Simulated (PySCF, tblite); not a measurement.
# C2H8GeOSi2: geometry, infrared bands and NMR shifts

Wanted: the infrared bands and NMR shifts of C2H8GeOSi2 (`C#[C][GeH2][O][SiH2][SiH3]`), by calculation.

Programs: tblite 0.8.0 and PySCF 2.14.0, with density-fitted response routines of our own. Each step states its level of theory. These are calculated values for one molecule in the gas phase, unless marked as measured. Atoms are numbered from 0 throughout.

## 1. The starting structure

14 atoms, charge 0, multiplicity 1; geometry from: force field or distance geometry start.

Bonds of the start (Å): C0–C1 1.21, C1–Ge2 1.91, Ge2–O3 1.76, O3–Si4 1.70, Si4–Si5 2.24, C0–H6 1.08, Ge2–H7 1.54, Ge2–H8 1.56, Si4–H9 1.47, Si4–H10 1.47, Si5–H11 1.45, Si5–H12 1.48, Si5–H13 1.48.

## 2. Geometry optimisation with GFN2-xTB

The job: settings as JSON, then the geometry in Å.

```
{"job": {"kind": "relax", "xc": "GFN2-xTB", "basis": "xTB"}, "charge": 0, "multiplicity": 1}
C      1.728500     2.676100    -0.059000
C      1.722000     1.472200     0.102100
Ge     1.719600    -0.410900     0.396200
O      0.533100    -0.776500     1.641200
Si    -0.892300    -1.522900     1.079700
Si    -1.989800     0.054400    -0.074400
H      1.715100     3.738600    -0.225800
H      1.391200    -1.090700    -0.950200
H      3.100500    -0.913400     0.922700
H     -1.708700    -1.812100     2.268400
H     -0.649500    -2.733600     0.289900
H     -2.293500    -0.340800    -1.433800
H     -1.155300     1.275300    -0.098100
H     -3.221700     0.383800     0.678800
```

On the command line:

```console
OMP_NUM_THREADS=1 python probes_run.py task.json out
```

This one command runs all jobs of the session in turn.

Log:

```text
step      E/eV     max force
  0    -483.70028    1.683
  1    -483.78067    1.910
  2    -483.78935    2.909
  3    -483.86228    0.618
  4    -483.89111    0.529
  5    -483.95663    0.982
  6    -483.97554    0.610
  7    -483.99992    0.417
  8    -484.01504    0.489
  9    -484.03458    0.555
 10    -484.04879    0.326
 11    -484.05793    0.246
 12    -484.06433    0.243
 13    -484.07151    0.263
 14    -484.07949    0.312
 15    -484.08654    0.260
 16    -484.09114    0.147
 17    -484.09416    0.179
 18    -484.09798    0.265
 19    -484.10502    0.426
 20    -484.11526    0.483
 21    -484.12377    0.343
 22    -484.12797    0.158
 23    -484.13083    0.121
 24    -484.13345    0.155
 25    -484.13669    0.192
 26    -484.13972    0.137
 27    -484.14218    0.139
 28    -484.14466    0.126
 29    -484.14766    0.204
 30    -484.15064    0.186
 31    -484.15260    0.087
 32    -484.15377    0.084
 33    -484.15514    0.125
 34    -484.15751    0.223
 35    -484.16087    0.258
 36    -484.16394    0.175
 37    -484.16564    0.075
 38    -484.16652    0.076
 39    -484.16735    0.114
 40    -484.16848    0.135
 41    -484.16970    0.106
 42    -484.17071    0.072
 43    -484.17126    0.048
 44    -484.17176    0.070
 45    -484.17224    0.072
 46    -484.17266    0.046
 47    -484.17293    0.040
 48    -484.17314    0.043
 49    -484.17337    0.048
 50    -484.17364    0.054
 51    -484.17385    0.040
 52    -484.17395    0.022
 53    -484.17398    0.018
 54    -484.17402    0.018
 55    -484.17408    0.028
 56    -484.17416    0.033
 57    -484.17423    0.025
 58    -484.17426    0.012
 59    -484.17427    0.012
 60    -484.17430    0.013
 61    -484.17434    0.023
 62    -484.17441    0.028
 63    -484.17449    0.026
 64    -484.17455    0.019
 65    -484.17459    0.013
 66    -484.17461    0.012
 67    -484.17464    0.014
 68    -484.17468    0.021
 69    -484.17473    0.023
 70    -484.17477    0.016
 71    -484.17480    0.010
```

The steps of the relaxation: (not every step is listed)

```tsv
step	energy from step 0 (eV)	largest force (eV/Å)
0	0.0000	1.6827
1	-0.0804	1.9103
2	-0.0891	2.9086
3	-0.1620	0.6177
4	-0.1908	0.5292
5	-0.2563	0.9816
6	-0.2753	0.6097
7	-0.2996	0.4174
8	-0.3148	0.4894
13	-0.3712	0.2627
18	-0.3977	0.2646
23	-0.4305	0.1213
28	-0.4444	0.1259
33	-0.4549	0.1253
38	-0.4662	0.0757
43	-0.4710	0.0477
48	-0.4729	0.0430
53	-0.4737	0.0181
58	-0.4740	0.0121
63	-0.4742	0.0256
66	-0.4743	0.0123
67	-0.4744	0.0136
68	-0.4744	0.0215
69	-0.4744	0.0230
70	-0.4745	0.0160
71	-0.4745	0.0099
```

Close pairs (by a distance rule), those that changed most:

```tsv
bond	before (Å)	after (Å)	change (Å)
O3–Si4	1.704	1.633	-0.072
Si4–Si5	2.242	2.304	+0.062
Ge2–H8	1.561	1.501	-0.060
Ge2–H7	1.544	1.506	-0.038
Ge2–O3	1.758	1.726	-0.032
Si5–H11	1.448	1.470	+0.022
C0–H6	1.076	1.054	-0.022
Si5–H13	1.481	1.467	-0.014
```

The next job starts from the end point, and lists it.

## 3. Infrared spectrum with GFN2-xTB

The job: settings as JSON, then the geometry in Å.

```
{"job": {"kind": "ir", "xc": "GFN2-xTB", "basis": "xTB"}, "charge": 0, "multiplicity": 1}
C      1.688916     2.600276     0.065752
C      1.833236     1.407992     0.138442
Ge     2.021580    -0.482287     0.271930
O      0.616543    -1.114313     1.050152
Si    -0.982060    -1.444005     1.082980
Si    -2.184845     0.131139    -0.091154
H      1.575265     3.645445    -0.004408
H      2.114907    -1.099644    -1.098071
H      3.146029    -0.865613     1.189020
H     -1.239999    -1.502937     2.526562
H     -1.100329    -2.809149     0.544113
H     -2.511667    -0.295521    -1.459322
H     -1.506318     1.426102    -0.237377
H     -3.471936     0.402041     0.559266
```

Log:

```text
mode    cm-1     km/mol
  1     -39.6      0.05
  2      -9.0      0.26
  3      43.0      0.84
  4      55.5      1.88
  5     101.5      2.11
  6     182.3     11.36
  7     191.7      1.53
  8     290.4     28.17
  9     370.6     37.45
 10     381.7     26.75
 11     452.4     87.66
 12     478.5     10.10
 13     481.9    105.59
 14     487.3      6.59
 15     505.7     42.86
 16     614.5      5.73
 17     635.8     27.99
 18     668.3     87.39
 19     679.5     34.13
 20     691.4    467.09
 21     738.5    832.71
 22     782.2    172.81
 23     787.6    259.62
 24     802.3    122.94
 25     821.9    129.87
 26     825.9     79.65
 27     938.3    406.08
 28    1929.8    239.01
 29    1986.5    450.90
 30    2146.1    265.64
 31    2182.3     30.15
 32    2193.3     40.15
 33    2202.9    534.80
 34    2212.1    296.06
 35    2224.6    405.54
 36    3339.4      0.30
```

The strongest bands and the atoms that carry them (share of the mass-weighted mode):

```tsv
cm⁻¹	km/mol	atoms
691	467.1	H6 34 %, H8 23 %, H7 16 %
738	832.7	H10 25 %, H9 24 %, H8 10 %, H7 10 %
938	406.1	O3 73 %, Si4 19 %
1986	450.9	H8 82 %, H7 16 %
2146	265.6	H10 88 %
2203	534.8	H11 49 %, H12 29 %, H9 18 %
2212	296.1	H12 65 %, H11 16 %, H9 14 %
2225	405.5	H13 95 %
```

## 4. NMR shieldings: PBE0/pcSseg-1

Same as in step 3 but for these lines:

```diff
@@ -1,2 +1,2 @@
-{"job": {"kind": "ir", "xc": "GFN2-xTB", "basis": "xTB"}, "charge": 0, "multiplicity": 1}
+{"job": {"kind": "nmr", "xc": "PBE0", "basis": "pcSseg-1"}, "charge": 0, "multiplicity": 1}
 C      1.688916     2.600276     0.065752
```

Level: GIAO PBE0/pcSseg-1 NMR shielding, non-relativistic, gas phase.

Log:

```text
coarse grid: 55560 points
cycle   1  E = -2811.0772013677  dE = -1.601e-01  |g| = 1.215e+00  |ddm| = 3.704e+00
cycle   2  E = -2810.7399025664  dE =  3.373e-01  |g| = 1.775e+00  |ddm| = 2.129e+00
cycle   3  E = -2811.2353752828  dE = -4.955e-01  |g| = 3.286e-01  |ddm| = 1.657e+00
cycle   4  E = -2811.2543867786  dE = -1.901e-02  |g| = 7.670e-02  |ddm| = 2.894e-01
cycle   5  E = -2811.2550410436  dE = -6.543e-04  |g| = 1.233e-02  |ddm| = 5.620e-02
cycle   6  E = -2811.2550475561  dE = -6.512e-06  |g| = 9.923e-03  |ddm| = 1.506e-02
cycle   7  E = -2811.2550708617  dE = -2.331e-05  |g| = 2.510e-03  |ddm| = 7.608e-03
cycle   8  E = -2811.2550724709  dE = -1.609e-06  |g| = 2.645e-04  |ddm| = 2.307e-03
final grid: 113496 points
cycle   9  E = -2811.2550832849  dE = -3.848e-09  |g| = 3.733e-04  |ddm| = 1.163e-03
cycle  10  E = -2811.2550831893  dE =  9.557e-08  |g| = 7.205e-04  |ddm| = 8.361e-04
cycle  11  E = -2811.2550833205  dE = -1.312e-07  |g| = 1.057e-04  |ddm| = 5.242e-04
cycle  12  E = -2811.2550833235  dE = -2.998e-09  |g| = 1.321e-05  |ddm| = 9.890e-05
cycle  13  E = -2811.2550833235  dE = -2.638e-11  |g| = 4.439e-06  |ddm| = 1.283e-05
converged SCF energy = -2811.2550833235

GIAO shielding tensors (ppm)
atom      isotropic    diamagn.    paramagn.     s11        s22        s33       span
  0 C       82.693     260.125    -177.432     -2.705      2.316    248.467    251.172
  1 C       98.147     269.667    -171.519     -3.049      7.519    289.972    293.021
  2 Ge    1421.086    2754.091   -1333.005   1320.161   1367.541   1575.556    255.395
  3 O      345.088     403.678     -58.590    240.143    375.276    419.846    179.702
  4 Si     371.054     879.539    -508.485    302.646    345.577    464.939    162.293
  5 Si     473.807     882.159    -408.352    459.042    477.230    485.149     26.107
  6 H       29.713      33.503      -3.790     24.454     24.930     39.755     15.300
  7 H       26.497      28.026      -1.529     20.062     21.835     37.595     17.532
  8 H       26.538      26.363       0.175     19.585     21.661     38.368     18.783
  9 H       25.940      28.810      -2.870     21.917     24.697     31.206      9.289
 10 H       25.930      28.753      -2.824     22.058     24.731     31.000      8.942
 11 H       28.277      30.420      -2.143     25.297     25.944     33.588      8.291
 12 H       27.790      32.283      -4.493     23.471     27.244     32.655      9.184
 13 H       28.499      29.692      -1.194     25.307     25.791     34.398      9.091
```

Run time: 65 s. Hardware: 1 thread of Arm Neoverse N1, shared host; peak memory 0.79 GiB.

Shifts follow as δ = σ(reference) − σ, with reference shieldings (ppm) from runs at the same level and on the same kind of geometry: ¹H TMS 31.72, ¹³C TMS 186.9, ²⁹Si TMS 349.2, ¹⁷O H2O 336.1, ⁷³Ge GeMe4 1331. The references are single molecules in the gas phase, so shifts against H2O, NH3, PH3, H3PO4 or CFCl3 are not on the usual liquid scales and can be off by tens of ppm. Atoms listed in one row are averaged.

```tsv
atoms	environment	σ (ppm)	δ (ppm)
C0	terminal alkyne carbon	82.7	104.2
C1	alkyne carbon	98.1	88.8
H9, H10	hydrogen on a silicon bonded to O, Si	25.93	5.78
H7, H8	hydrogen on a germanium bonded to C, O	26.52	5.20
H11, H12, H13	hydrogen on a silicon bonded to Si	28.19	3.53
H6	hydrogen on a terminal alkyne carbon	29.71	2.00
Ge2	germanium bonded to C, O, 2 H	1421	-90
O3	oxygen bonded to Ge, Si	345.1	-9.0
Si4	silicon bonded to O, Si, 2 H	371.1	-21.9
Si5	silicon bonded to Si, 3 H	473.8	-124.6
```

The run also stored atomic charges by several schemes (e):

```tsv
atoms	Mulliken	IAO	Hirshfeld	ESP fit
C0	-0.26	-0.18	-0.08	-0.33
C1	-0.19	-0.32	-0.16	-0.16
Ge2	0.89	0.92	0.46	0.52
O3	-0.84	-0.86	-0.33	-0.44
Si4	0.63	0.74	0.31	0.52
Si5	0.09	0.23	0.20	0.16
```

Mayer bond orders: C0–C1 2.68, C1–Ge2 0.78, Ge2–O3 0.78, O3–Si4 0.92, Si4–Si5 0.89.

The fields below are evaluated on a grid from the run's orbitals.

Frontier orbitals at PBE0/pcSseg-1, with the share of their density that lies nearest to each atom:

```tsv
orbital	energy (eV)	lies on
HOMO	-7.98	O3 26 %; Si5 20 %; Si4 16 %
LUMO	-0.82	Si4 13 %; O3 11 %; C0, C1 about 10 % each
```

ELF in a plane through or near 7 of the atoms.

Values, 10 rows by 14 columns:
```
0.00 0.00 0.00 0.00 0.00 0.00 0.00 0.00 0.00 0.00 0.00 0.00 0.00 0.00
0.00 0.00 0.00 0.01 0.00 0.00 0.00 0.00 0.00 0.00 0.00 0.00 0.00 0.00
0.00 0.00 0.63 0.99 0.84 0.05 0.00 0.93 0.84 0.11 0.43 0.63 0.06 0.00
0.00 0.03 0.33 0.79 0.49 0.52 0.01 1.00 0.99 0.42 1.00 1.00 0.76 0.00
0.00 0.06 0.48 0.85 0.46 0.66 0.08 0.13 0.52 0.10 0.62 0.65 0.12 0.00
0.00 0.00 0.14 0.59 0.88 0.53 0.14 0.27 0.53 0.75 0.60 0.03 0.00 0.00
0.00 0.00 0.02 0.43 0.33 0.17 0.80 0.41 0.13 0.48 0.53 0.05 0.00 0.00
0.00 0.00 0.39 1.00 1.00 0.37 0.36 0.68 0.12 0.79 0.82 0.12 0.00 0.00
0.00 0.00 0.00 0.54 0.85 0.09 0.00 0.00 0.00 0.06 0.05 0.00 0.00 0.00
0.00 0.00 0.00 0.00 0.00 0.00 0.00 0.00 0.00 0.00 0.00 0.00 0.00 0.00
```
The map spans 11.2 Å across and 10.4 Å up, centred on the molecule. Atoms in the plane (x, y in Å): C0 (-2.6, 1.6), C1 (-2.3, 0.5), O3 (0.0, -1.4), Si4 (1.5, -1.0), H6 (-3.0, 2.6), H8 (-2.4, -2.3), H13 (3.0, 1.7).

log10 of the density (e/Å³) in the same plane.

Ten even steps from ' ' (-4.0) to '@' (1.3):
```
                                                        
                                                        
        ....::::....        ................            
      ::::======----::....::::------::::::::::....      
    ..--==++****++==----::--================----::..    
  ..::==++**######++====--==++******++******++==--::..  
  ..::==++**##%%##**++====++**####******####**====::..  
  ..--==++**##@@%%##**++====++******########**====::..  
  ..--====**##%%%%##**++======++****##******++==--::..  
  ..::--==++**##%%##**++++==++++****##****++==--::..    
    ::----++****####****++++******####**++==--::::..    
    ..::--==++****####**##%%####%%@@@@**++==--::..      
    ..::--==++**##%%####%%@@@@####@@%%****++--::..      
    ..::--==**######****##%%%%##**********==--::..      
    ..::--==**####****++******++++++****++==--::..      
      ..::==++++**++======================--::....      
      ....::--====----::::::::::::::::--::::..          
          ....::::::....          ........              
                                                        
                                                        
```
The map spans 11.2 Å across and 10.4 Å up, centred on the molecule. Atoms in the plane (x, y in Å): C0 (-2.6, 1.6), C1 (-2.3, 0.5), O3 (0.0, -1.4), Si4 (1.5, -1.0), H6 (-3.0, 2.6), H8 (-2.4, -2.3), H13 (3.0, 1.7).

On the surface of density 0.002 e/bohr³ the electrostatic potential runs from -0.80 V near O3 to 1.58 V near H6.

## 5. Outcome

| quantity | value |
| --- | --- |
| strongest single infrared mode (GFN2-xTB) | 738 cm⁻¹, 833 km/mol |
| zero-point energy (GFN2-xTB) | 47.8 kcal/mol |
| ¹³C shifts against TMS (PBE0/pcSseg-1) | 104.2, 88.8 ppm |
| ¹H shifts against TMS (PBE0/pcSseg-1, means over atoms taken as alike) | 5.78, 5.20, 3.53, 2.00 ppm |
| ⁷³Ge shifts against GeMe4 (PBE0/pcSseg-1) | -90 ppm |
| ¹⁷O shifts against H2O (PBE0/pcSseg-1) | -9.0 ppm |
| ²⁹Si shifts against TMS (PBE0/pcSseg-1) | -21.9, -124.6 ppm |
| surface potential, least and greatest | -0.80 V and 1.58 V |

What this shows: The optimisation took 71 steps and gained 0.475 eV; among the close pairs (by a distance rule), O3–Si4 changed most, from 1.704 to 1.633 Å. The lowest mode is imaginary (40i cm⁻¹), so the xTB geometry is not a minimum. The strongest single mode, at 738 cm⁻¹, is spread over many atoms; the largest shares are those of H10, H9. GFN2-xTB is a fitted tight-binding method: band positions and strengths are rough. Its intensities can rank the bands wrongly. At PBE0/pcSseg-1: Shielding is most anisotropic at C1 (span 293 ppm, paramagnetic term -172 ppm). At PBE0/pcSseg-1, counted by nearest atom on the grid, the HOMO lies on O3 26 %; Si5 20 %, the LUMO on Si4 13 %; O3 11 %. Spin-orbit coupling is left out, which matters for shieldings and couplings at and beside the heavy atoms.
